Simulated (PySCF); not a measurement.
# 1-bromo-2-methylbutane: a tour of settings, part 2 of 2

PySCF 2.14.0. Atoms count from 0.

### 5 Shielding tensors: PBE0/6-31G in methanol

What the job is given:

```
{"job": {"kind": "nmr", "xc": "PBE0", "basis": "6-31G", "solvent": "methanol", "pop": true}, "charge": 0, "multiplicity": 1}
C      1.999110    -0.577664    -0.037716
C      0.760775     0.004933    -0.707858
C     -0.359863     0.350561     0.278189
C     -0.940621    -0.895613     0.946463
C     -1.496199     1.076620    -0.430797
Br    -0.961153     2.836302    -1.087582
H      1.791579    -1.549499     0.402586
H      2.792470    -0.702483    -0.770846
H      2.358919     0.087755     0.744110
H      1.054000     0.915119    -1.236291
H      0.380360    -0.702448    -1.449641
H      0.047025     1.009391     1.054087
H     -0.180066    -1.403492     1.531801
H     -1.756455    -0.627425     1.614811
H     -1.321668    -1.587253     0.197447
H     -2.333372     1.258354     0.242375
H     -1.841841     0.518872    -1.301049
```

Method: GIAO PBE0/6-31G NMR shielding, non-relativistic, IEF-PCM methanol.

What it wrote:

```text
coarse grid: 60424 points
cycle   1  E = -2770.3226596606  dE = -6.599e-01  |g| = 3.925e-01  |ddm| = 3.487e+00
cycle   2  E = -2770.3230255263  dE = -3.659e-04  |g| = 3.926e-01  |ddm| = 8.576e-01
cycle   3  E = -2770.3607909135  dE = -3.777e-02  |g| = 2.772e-02  |ddm| = 4.014e-01
cycle   4  E = -2770.3609513909  dE = -1.605e-04  |g| = 1.250e-02  |ddm| = 4.416e-02
cycle   5  E = -2770.3609823405  dE = -3.095e-05  |g| = 2.334e-03  |ddm| = 1.385e-02
cycle   6  E = -2770.3609837860  dE = -1.446e-06  |g| = 9.331e-04  |ddm| = 4.555e-03
final grid: 128208 points
cycle   7  E = -2770.3609736948  dE =  1.632e-09  |g| = 1.074e-03  |ddm| = 2.793e-03
cycle   8  E = -2770.3609735149  dE =  1.799e-07  |g| = 1.346e-03  |ddm| = 2.738e-03
cycle   9  E = -2770.3609739751  dE = -4.603e-07  |g| = 5.557e-05  |ddm| = 1.570e-03
cycle  10  E = -2770.3609739758  dE = -6.958e-10  |g| = 6.852e-06  |ddm| = 5.728e-05
converged SCF energy = -2770.3609739758

GIAO shielding tensors (ppm)
atom      isotropic    diamagn.    paramagn.     s11        s22        s33       span
  0 C      187.975     245.809     -57.834    175.689    186.175    202.061     26.372
  1 C      172.733     242.300     -69.567    158.293    172.292    187.614     29.321
  2 C      160.581     239.330     -78.749    150.091    158.770    172.883     22.792
  3 C      182.777     247.228     -64.450    168.800    176.986    202.546     33.746
  4 C      150.648     250.540     -99.892    108.554    159.015    184.376     75.822
  5 Br    2538.720    3117.369    -578.650   2142.764   2433.744   3039.652    896.888
  6 H       31.687      29.945       1.743     26.436     31.095     37.531     11.096
  7 H       31.833      29.587       2.246     26.843     29.125     39.532     12.689
  8 H       32.221      29.774       2.446     27.678     30.380     38.604     10.927
  9 H       30.784      30.408       0.377     23.325     32.995     36.033     12.708
 10 H       31.946      30.801       1.144     27.479     31.515     36.843      9.364
 11 H       31.285      30.744       0.542     27.417     31.528     34.911      7.494
 12 H       31.320      30.471       0.849     25.547     30.610     37.804     12.256
 13 H       31.958      30.862       1.096     27.035     30.014     38.825     11.790
 14 H       32.339      30.693       1.646     28.764     29.734     38.519      9.755
 15 H       29.319      30.864      -1.545     21.201     30.636     36.120     14.920
 16 H       29.662      30.397      -0.735     23.314     30.111     35.562     12.248
```

Run time: 9.1 s. Hardware: 1 thread of Intel Xeon 6975P-C, shared host; peak memory 0.63 GiB.

In short: σ C4 150.6, C2 160.6, C1 172.7, C3 182.8, H15 29.32, H16 29.66 ppm.

### 6 Excited states and response: KT3/def2-SVPD

Settings changed since step 5:

```diff
@@ -1,2 +1,2 @@
-{"job": {"kind": "nmr", "xc": "PBE0", "basis": "6-31G", "solvent": "methanol", "pop": true}, "charge": 0, "multiplicity": 1}
+{"job": {"kind": "uv", "xc": "KT3", "basis": "def2-SVPD", "nstates": 3, "ntriplets": 5, "tda": true, "scf": {"aux": "def2-universal-jkfit"}, "grid": 3}, "charge": 0, "multiplicity": 1}
 C      1.999110    -0.577664    -0.037716
```

With the program's defaults for keys left out, this is: TDA KT3/def2-SVPD, vertical, gas phase, core orbitals frozen in the response.

What it wrote:

```text
final grid: 198904 points
cycle   1  E = -2783.1699769285  dE = -8.809e-01  |g| = 5.325e-01  |ddm| = 6.845e+00
cycle   2  E = -2783.0771851587  dE =  9.279e-02  |g| = 7.846e-01  |ddm| = 2.052e+00
cycle   3  E = -2783.2480039487  dE = -1.708e-01  |g| = 9.906e-02  |ddm| = 1.245e+00
cycle   4  E = -2783.2501813505  dE = -2.177e-03  |g| = 3.242e-02  |ddm| = 2.371e-01
cycle   5  E = -2783.2504060479  dE = -2.247e-04  |g| = 1.321e-02  |ddm| = 6.891e-02
cycle   6  E = -2783.2504502086  dE = -4.416e-05  |g| = 3.245e-03  |ddm| = 3.097e-02
cycle   7  E = -2783.2504528036  dE = -2.595e-06  |g| = 7.642e-04  |ddm| = 7.107e-03
cycle   8  E = -2783.2504529490  dE = -1.454e-07  |g| = 2.092e-04  |ddm| = 1.698e-03
cycle   9  E = -2783.2504529591  dE = -1.004e-08  |g| = 5.714e-05  |ddm| = 4.521e-04
cycle  10  E = -2783.2504529599  dE = -8.913e-10  |g| = 7.494e-06  |ddm| = 1.532e-04
converged SCF energy = -2783.2504529599

Static polarisability (au): isotropic 86.036, principal 72.047 84.341 101.720

Singlet excitations
state   eV       nm        f      main configurations
  1   5.7697    214.9   0.00107   H->L 0.97
  2   5.8404    212.3   0.00155   H-1->L 0.97
  3   6.5280    189.9   0.00970   H->L+1 0.99

Triplet excitations (Tamm-Dancoff, eV): 5.2118 5.2691 6.4548 6.5180 6.7378
```

Run time: 33 s. Hardware: 1 thread of Intel Xeon 6975P-C, shared host; peak memory 0.73 GiB.

Frontier orbitals and where they lie:

| orbital | eV | atoms |
| --- | --- | --- |
| HOMO−3 | -8.14 | C1 21 %, C2 18 %, C0 10 % |
| HOMO−2 | -8.06 | C1 22 %, C2 18 %, C3 13 % |
| HOMO−1 | -6.64 | Br5 81 %, C4 9 %, C2 4 % |
| HOMO | -6.58 | Br5 80 %, C4 10 % |
| LUMO | -1.08 | Br5 53 %, C4 26 %, C3 4 % |
| LUMO+1 | -0.09 | Br5 15 %, C0 13 %, C3 12 % |
| LUMO+2 | 0.20 | Br5 27 %, C0 12 %, C4 11 % |

With each of the 3 states as a Gaussian band of 0.4 eV half-width at 1/e, the curve within the window shown has maxima at 191 nm (ε 400) L/(mol cm). Beyond the last state computed it falls off for lack of states. The curve at chosen wavelengths:

(nm, ε (L/mol/cm)): (182, 224), (184, 286), (187, 362), (189, 390), (191, 397), (194, 369), (196, 333), (198, 291), (201, 231), (203, 197), (205, 172), (208, 147), (210, 136), (212, 128), (214, 120), (217, 107), (219, 97), (221, 86), (224, 69), (226, 58), (228, 47), (231, 33), (233, 25), (235, 19), (238, 12), (240, 9)

Further results of this job:

| property | computed |
| --- | --- |
| dipole moment (D) | 2.11 |
| polarisability (Å³) | 12.75 |
| HOMO–LUMO gap (eV) | 5.51 |
| −ε(HOMO) (eV) | 6.58 |

### 7 Comparing the runs: NMR shifts

Isotropic shieldings (ppm) of some atoms, chosen among heavy atoms and hydrogens apart, means over like atoms, with basis size and wall time:

| run | C4 | C2 | C1 | C3 | H9 | H6 | Br5 | functions | time |
| --- | --- | --- | --- | --- | --- | --- | --- | --- | --- |
| PBE0/pcseg-1 | 141.6 | 150.2 | 164.3 | 175.7 | 29.40 | 30.80 | 2358 | 152 | 14 s |
| PBE0/6-31G in methanol | 150.6 | 160.6 | 172.7 | 182.8 | 30.78 | 31.91 | 2539 | 94 | 9.1 s |

### 8 Outcome

The summary covers parts 1 to 2.

```
                                                             quantity                                            value
                                ¹³C shifts against TMS (PBE0/pcseg-1)                 55.4, 46.7, 32.6, 21.2, 15.9 ppm
¹H shifts against TMS (PBE0/pcseg-1, means over atoms taken as alike)     3.59, 3.10, 2.48, 1.32, 1.07, 1.00, 0.63 ppm
                                      shieldings of Br (PBE0/pcseg-1)                                   Br5 2358.1 ppm
                         largest coupling of the table (PBE0/cc-pVDZ)                         ¹J(C,H) C4–H16, 150.4 Hz
                                       lowest singlet (KT3/def2-SVPD)                      5.77 eV (215 nm), f = 0.001
                             brightest single state of those computed                      state 3, 6.53 eV, f = 0.010
                                                       lowest triplet                                          5.21 eV
                                        range of the shielding of Br5                                 2358 to 2539 ppm
                                        property runs in this session  5, of which 1 failed and 0 gave unsound results
```

Single values in the summary come from the first sound run of each kind (KT3/def2-SVPD; PBE0/pcseg-1; PBE0/cc-pVDZ), which need not be the best level. C4 stands next to heavy halogen, whose spin-orbit shielding this run leaves out, so the computed shift lies too far downfield, most of all for carbon beside Br or I. At PBE0/pcseg-1: Shielding is most anisotropic at Br5 (span 1143 ppm, paramagnetic term -764 ppm). Of the pairs tabulated at PBE0/cc-pVDZ, C4–H16 couples most strongly (150.4 Hz; Fermi contact 149.2 Hz). Couplings across rotatable bonds belong to this one conformer; where others are populated, the observed values are averages. The lowest singlet, at 5.77 eV, is HOMO→LUMO 0.97 and is weak; of the 3 states computed, the strongest absorption comes from state 3 at 6.53 eV (the last computed, so partners may be missing). The lowest triplet lies 0.56 eV below the lowest singlet. In ppm, Br5 moves most: its shielding spreads over 181 ppm, from 2358 (PBE0/pcseg-1) to 2539 (PBE0/6-31G in methanol). Spin-orbit coupling is left out, which matters for shieldings and couplings at and beside the heavy atoms. Couplings from bases without tight functions are rough.
